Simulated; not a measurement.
# CdTe: band edges up the ladder, part 2 of 2

Aim: the gap, band edges and levels at named points of CdTe.

unnamed code; DFT PBEsol, scalar-relativistic, plane waves, PAW. Steps at another level of theory say so in their titles or inputs.

## Step 4: The run at HSE06

Input file input.yaml:

```yaml
crystal:
  lattice:
    - [4.5826748388, 2.9e-09, 0.0]
    - [-2.2913374219, 3.9687128263, 0.0]
    - [0.0, 0.0, 7.5163732191]
  atoms:
    - { symbol: Cd, position: [0.3333333333, 0.6666666667, 0.0052996897] }
    - { symbol: Cd, position: [0.6666666667, 0.3333333333, 0.5052996897] }
    - { symbol: Te, position: [0.3333333333, 0.6666666667, 0.3797003103] }
    - { symbol: Te, position: [0.6666666667, 0.3333333333, 0.8797003103] }
basis:
  ecutwfc: 420
kpoints:
  mp_grid: { grid: [6, 6, 2] }
  band_path:
    path:
      - [0.0, 0.0, 0.0]
      - [0.5, 0.0, 0.0]
      - [0.3333333333, 0.3333333333, 0.0]
      - [0.0, 0.0, 0.5]
      - [0.5, 0.0, 0.5]
      - [0.3333333333, 0.3333333333, 0.5]
    npoints: 1
hamiltonian:
  xc: hse06
scf:
  occupations: { method: fixed }
  n_extra_bands: 5
output:
  eigenvalues: true
```

On the command line:

```console
dft run input.yaml --threads 4 --pin off --max-ram 10240MiB --backend cpu --events-out ev --progress --plain --runs-dir out
```

Output:

```text
Warning: RAYON_NUM_THREADS=4 ignored (pool sized by the plan → 4); use --threads N
scf.n_extra_bands = 5 over 36 filled bands (N_el = 72.0): the run solves 41 bands
Engine: dft, x86_64-unknown-linux-gnu
Pseudopotentials: kind: paw
Pseudopotential: Cd, paw, valence charge 20, recommended cutoff 420 eV (normal), Cd.paw
Pseudopotential: Te, paw, valence charge 16, recommended cutoff 420 eV (normal), Te.paw
Functional definition: HSE06
  parameter a = 0.25
  parameter omega = 0.11/bohr
  exchange = pbe_x - a*pbe_x_sr(omega) + a*exact_x_sr(omega)
  correlation = pbe_c
davidson cushion auto → on  (no smearing: the cushion is to keep the highest requested band from converging to the state above it; pin scf.eigensolver.cushion to override)
Crystal: 4 atoms, lattice volume = 136.703 Å³
Basis set: ecut = 420 eV, 2707 PW (Γ)
Bands: 41, of which v1, the nominal top of the filled ones, is band 36 counted from 1 (35 counted from 0)
Symmetry: 12 space group operations
Space group: P63mc (ITA 186), of the structure as read, at distance tolerance 5.2e-5 Å
k-points: 14 of 72
Non-local potential: Cd, projectors of the file, l = 0: 3, l = 1: 2, l = 2: 2, l = 3: 1
Non-local potential: Te, projectors of the file, l = 0: 2, l = 1: 2, l = 2: 2, l = 3: 2
PAW form: soft (Blöchl's): semilocal exchange-correlation on the pseudo side does not see the compensation charge
PAW frozen core: Cd, regenerated for the run's functional, and the local potential with it (the file was generated under x = pbe(κ = 0.804, μ = 0.2195149727645171), c = pbe(β = 0.06672455060314922))
PAW frozen core: Te, regenerated for the run's functional, and the local potential with it (the file was generated under x = pbe(κ = 0.804, μ = 0.2195149727645171), c = pbe(β = 0.06672455060314922))
PAW one-centre angular grid: Cd, 590 points (default); XC on 64 Gauss nodes
PAW one-centre angular grid: Te, 590 points (default); XC on 64 Gauss nodes
Initial density: superposition of atomic densities (neutral atoms: chi_scale 0, normalization atom), corrected by the library's trained network
Initial wavefunctions: pseudopotential atomic-orbital guess
Functional: x = pbe(κ = 0.804, μ = 0.2195149727645171), c = pbe(β = 0.06672455060314922), warm-up for x = pbe(κ = 0.804, μ = 0.2195149727645171) + 0.25 (exact − pbe) at short range (hse, ω = 0.20786987370883472 Å⁻¹), c = pbe(β = 0.06672455060314922); HSE06 as pw.x's `hse` composes it (authors' and Libxc's form: `xc: wpbeh`)
SCF iter   1: F=—  HF=-30470.601664 eV  |F-HF|=—  |Δ(HF+E_count)|=         —  Δρ=1.59e-3  dr2=7.23e-3  ethr=1.77e-3  ⟨swp⟩=8.9  Hψ=2502  notcnv=0
preconditioner: auto → none  [insulator: Δε(μ)=0.778 eV  Ē_g=10.435 eV  n_scr=34 (ndim 8)  ℏωp=19.1 eV  f_vac=0.190]
iter 2 solved again at ethr=2.73e-7 eV; its pass at ethr=1.00e-5 eV (dr2=1.97e-4 eV) is discarded
SCF iter   2: F=—  HF=-30470.600555 eV  |F-HF|=—  |Δ(HF+E_count)|=   1.11e-3  Δρ=3.69e-4  dr2=2.03e-4  ethr=2.73e-7  ⟨swp⟩=3.4  Hψ=3237  notcnv=0
SCF iter   3: F=-30470.600731 eV  HF=-30470.600674 eV  |F-HF|=5.70e-5  |Δ(HF+E_count)|=   1.19e-4  Δρ=1.64e-4  dr2=4.51e-5  ethr=2.73e-7  ⟨swp⟩=3.1  Hψ=1723  notcnv=0
SCF 1 stopped early in 3 iterations: F = -30470.600731 eV  dr2 = 4.51e-5
Initial density: handed on by an earlier stage of this run
Initial wavefunctions: those handed on with the density
Functional: x = pbe(κ = 0.804, μ = 0.2195149727645171) + 0.25 (exact − pbe) at short range (hse, ω = 0.20786987370883472 Å⁻¹), c = pbe(β = 0.06672455060314922); HSE06 as pw.x's `hse` composes it (authors' and Libxc's form: `xc: wpbeh`)
Exchange kernel: α = 0.2500, screened, ω = 0.2079 Å⁻¹, Wigner–Seitz truncation, v(0) = 1040.5107 eV·Å³, q-mesh 6×6×2, nearest image of the exchange supercell L = 15.03 Å, pair-density grid 24×24×36, without the augmentation charges, whose exchange is taken in its separable form by FFT convolution over the k-point mesh (sized by the pseudopotential files, 27×27×54 at the most), smooth part of the exact exchange by density-matrix convolution
Frozen-core exchange: fock
SCF iter   1: F=—  HF=-30487.238592 eV  |F-HF|=—  |Δ(HF+E_count)|=         —  Δρ=5.64e-3  dr2=3.26e-2  ethr=6.27e-7  ⟨swp⟩=7.5  Hψ=2878  notcnv=0
preconditioner: auto → none  [insulator: Δε(μ)=1.595 eV  Ē_g=12.222 eV  n_scr=34 (ndim 8)  ℏωp=19.1 eV  f_vac=0.186]
SCF iter   2: F=—  HF=-30487.230322 eV  |F-HF|=—  |Δ(HF+E_count)|=   8.27e-3  Δρ=1.98e-3  dr2=3.84e-3  ethr=6.27e-7  ⟨swp⟩=4.0  Hψ=2170  notcnv=0
SCF iter   3: F=—  HF=-30487.246252 eV  |F-HF|=—  |Δ(HF+E_count)|=   1.59e-2  Δρ=1.46e-3  dr2=1.82e-3  ethr=6.27e-7  ⟨swp⟩=4.0  Hψ=2011  notcnv=0
SCF iter   4: F=—  HF=-30487.245960 eV  |F-HF|=—  |Δ(HF+E_count)|=   2.92e-4  Δρ=4.20e-4  dr2=1.61e-4  ethr=6.27e-7  ⟨swp⟩=3.0  Hψ=1571  notcnv=0
SCF iter   5: F=—  HF=-30487.246287 eV  |F-HF|=—  |Δ(HF+E_count)|=   3.27e-4  Δρ=1.61e-4  dr2=3.23e-5  ethr=1.73e-7  ⟨swp⟩=3.9  Hψ=1517  notcnv=0
SCF iter   6: F=-30487.246279 eV  HF=-30487.246279 eV  |F-HF|=1.60e-7  |Δ(HF+E_count)|=   8.22e-6  Δρ=2.06e-5  dr2=2.89e-6  ethr=4.12e-8  ⟨swp⟩=3.0  Hψ=1546  notcnv=0
SCF 2 stopped early in 6 iterations: F = -30487.246279 eV  dr2 = 2.89e-6
hybrid outer 1: dexx = +1.877e-2 eV, tail = 1.49e-4 eV
Exchange kernel: α = 0.2500, screened, ω = 0.2079 Å⁻¹, Wigner–Seitz truncation, v(0) = 1040.5107 eV·Å³, q-mesh 6×6×2, nearest image of the exchange supercell L = 15.03 Å, pair-density grid 24×24×36, without the augmentation charges, whose exchange is taken in its separable form by FFT convolution over the k-point mesh (sized by the pseudopotential files, 27×27×54 at the most), smooth part of the exact exchange by density-matrix convolution
Frozen-core exchange: fock
SCF iter   1: F=—  HF=-30487.246546 eV  |F-HF|=—  |Δ(HF+E_count)|=         —  Δρ=4.83e-5  dr2=2.50e-6  ethr=1.03e-6  ⟨swp⟩=3.0  Hψ=1309  notcnv=0
preconditioner: auto → none  [insulator: Δε(μ)=1.664 eV  Ē_g=12.171 eV  n_scr=34 (ndim 8)  ℏωp=19.1 eV  f_vac=0.186]
SCF iter   2: F=—  HF=-30487.246546 eV  |F-HF|=—  |Δ(HF+E_count)|=   1.83e-7  Δρ=1.81e-5  dr2=4.37e-7  ethr=3.32e-9  ⟨swp⟩=4.0  Hψ=1920  notcnv=0
iter 3 solved again at ethr=1.38e-11 eV; its pass at ethr=4.50e-10 eV (dr2=9.94e-9 eV) is discarded
SCF iter   3: F=-30487.246546 eV  HF=-30487.246546 eV  |F-HF|=2.58e-9  |Δ(HF+E_count)|=   1.01e-7  Δρ=4.62e-6  dr2=8.08e-8  ethr=1.38e-11  ⟨swp⟩=2.7  Hψ=2855  notcnv=0
SCF 3 converged in 3 iterations: F = -30487.246546 eV  dr2 = 8.08e-8
hybrid outer 2: dexx = +7.812e-7 eV, tail = 2.16e-7 eV, Δε = 3.01e-3 eV (about 1.98e-4 eV left of the loop's levels)
NSCF: frozen V_eff on 6 k-points
hybrid SCF converged: 2 outer / 9 inner (+3 warm-up), last move |dexx| = 7.81e-7 eV, tail = 2.16e-7 eV
Stability not checked: this state was not tested for a lower state beside it, because the functional holds exact exchange (a hybrid, or Hartree-Fock), whose exchange loop this test does not read (fock_operator; see scf.lower_state_search)
Free energy (F): -30487.246547 eV
Frozen-core exchange: fock
Harris-Foulkes:  -30487.246547 eV  (|F-HF|=2.58e-9)
Internal energy: -30487.246547 eV  (E = F + TS)
E sigma→0 (E₀):  -30487.246547 eV
Fermi energy:    6.936306 eV
--- Per-component energies (eV) ---
  E_band       = -1762.973202
  E_kinetic    = 1372.698897
  E_local      = -10884.538408  (includes V_loc(G=0)·N_el)
  E_nonlocal   = -554.498258
  E_hartree    = 5494.733348
  E_xc         = -482.353317
  E_vxc        = -518.468175  (∫ρ·V_xc dr)
  E_exx        = -267.022601  (= α·E_x^exact, valence–valence)
  E_paw        = -17363.947734  (= ΣΔE_a)
  E_vpaw       = -1633.596868  (= ΣTr[D̂ρ^β])
  E_aug_tail   = -0.000309  (compensation charges beyond the density's cutoff)
  E_ewald      = -7800.752736
  E_core_change = -1.565429  (= ΣΔE_core)
  E_smearing   = -0.000000  (= −TS)
  E_closure    = -0.000000  (closes the sum)
  Σ components = -30487.246547   (vs F -30487.246547, Δ=0.00e0)
--- Band table (eV; the first three rows and the last of 14) ---
  k-point 0: bands = ["-100.4145", "-100.4144", "-60.1333", "-60.1333", "-60.1333", "-60.1333", "-60.1329", "-60.1326", "-31.3470", "-31.3469", "-31.3455", "-31.3455", "-31.3454", "-31.3454", "-31.3358", "-31.3358", "-31.3355", "-31.3355", "-5.2362", "-4.8509", "-2.6972", "-2.6919", "-2.6919", "-2.6451", "-2.6451", "-2.4552", "-2.4552", "-2.4255", "-2.4255", "-1.9856", "2.1980", "6.0844", "6.0844", "6.8589", "6.9363", "6.9363", "8.5997", "9.3937", "12.3279", "12.3279", "12.5630"]
  k-point 1: bands = ["-100.4144", "-100.4144", "-60.1333", "-60.1333", "-60.1333", "-60.1333", "-60.1327", "-60.1327", "-31.3470", "-31.3470", "-31.3454", "-31.3454", "-31.3454", "-31.3454", "-31.3356", "-31.3356", "-31.3356", "-31.3356", "-5.0303", "-5.0303", "-2.6708", "-2.6708", "-2.6708", "-2.6708", "-2.4661", "-2.4661", "-2.4384", "-2.4384", "-2.4384", "-2.4384", "4.0641", "4.0641", "6.4817", "6.4817", "6.4817", "6.4817", "9.8173", "9.8173", "12.7935", "12.7935", "12.7935"]
  k-point 2: bands = ["-100.4144", "-100.4144", "-60.1333", "-60.1333", "-60.1333", "-60.1332", "-60.1329", "-60.1326", "-31.3469", "-31.3469", "-31.3455", "-31.3455", "-31.3454", "-31.3454", "-31.3358", "-31.3357", "-31.3355", "-31.3354", "-5.1443", "-4.8160", "-2.6798", "-2.6741", "-2.6236", "-2.6214", "-2.6053", "-2.4638", "-2.4552", "-2.4363", "-2.4220", "-1.9156", "2.3478", "4.9628", "5.5186", "5.7383", "6.6229", "6.7141", "9.7182", "10.3120", "11.9517", "12.7107", "12.7762"]
  k-point 13: bands = ["-100.4144", "-100.4144", "-60.1332", "-60.1332", "-60.1330", "-60.1330", "-60.1327", "-60.1327", "-31.3468", "-31.3468", "-31.3454", "-31.3454", "-31.3453", "-31.3453", "-31.3354", "-31.3354", "-31.3354", "-31.3354", "-4.7623", "-4.7623", "-2.5963", "-2.5963", "-2.5918", "-2.5918", "-2.4559", "-2.4559", "-2.4531", "-2.4531", "-1.7983", "-1.7983", "2.3895", "2.3895", "4.2829", "4.2829", "5.6880", "5.6880", "10.6787", "10.6787", "12.7354", "12.7354", "13.5245"]
```

Run time: 3.9 min. Hardware: 4 threads of Intel Xeon at 2.50GHz (Skylake/Cascade Lake), shared host; peak memory 2.8 GiB.

Levels at named points, in eV from the top of the last band filled by count:

| point | band 34 | band 35 | band 36 | band 37 | band 38 | band 39 |
| --- | --- | --- | --- | --- | --- | --- |
| Γ | -0.08 | 0.00 | 0.00 | 1.66 | 2.46 | 5.39 |
| M | -1.99 | -1.51 | -0.84 | 3.20 | 3.54 | 4.82 |
| K | -2.09 | -2.09 | -1.90 | 4.02 | 5.16 | 5.16 |
| A | -0.45 | -0.45 | -0.45 | 2.88 | 2.88 | 5.86 |
| L | -1.52 | -1.48 | -1.48 | 3.04 | 3.04 | 4.59 |
| H | -2.65 | -1.25 | -1.25 | 3.74 | 3.74 | 5.80 |

## Step 5: All levels side by side

| level | k mesh | gap (eV) | least direct gap (eV) | top at | bottom at | CPU time (s) |
| --- | --- | --- | --- | --- | --- | --- |
| PBEsol on the hybrid's mesh | 6×6×2 | 0.69 | 0.69 | Γ | Γ | 18 |
| HSE06 | 6×6×2 | 1.66 | 1.66 | Γ | Γ | 580 |

Gaps are by band count over the mesh and the named points; a gap of 0 means that the bands overlap or touch.

## Step 6: Outcome

This closing draws on all 2 parts.

| quantity | value |
| --- | --- |
| gap, HSE06 | 1.66 eV, direct |

What this shows: At HSE06 the gap is 1.66 eV, from Γ to Γ. Spin-orbit coupling is left out, which matters for the bands of Te.
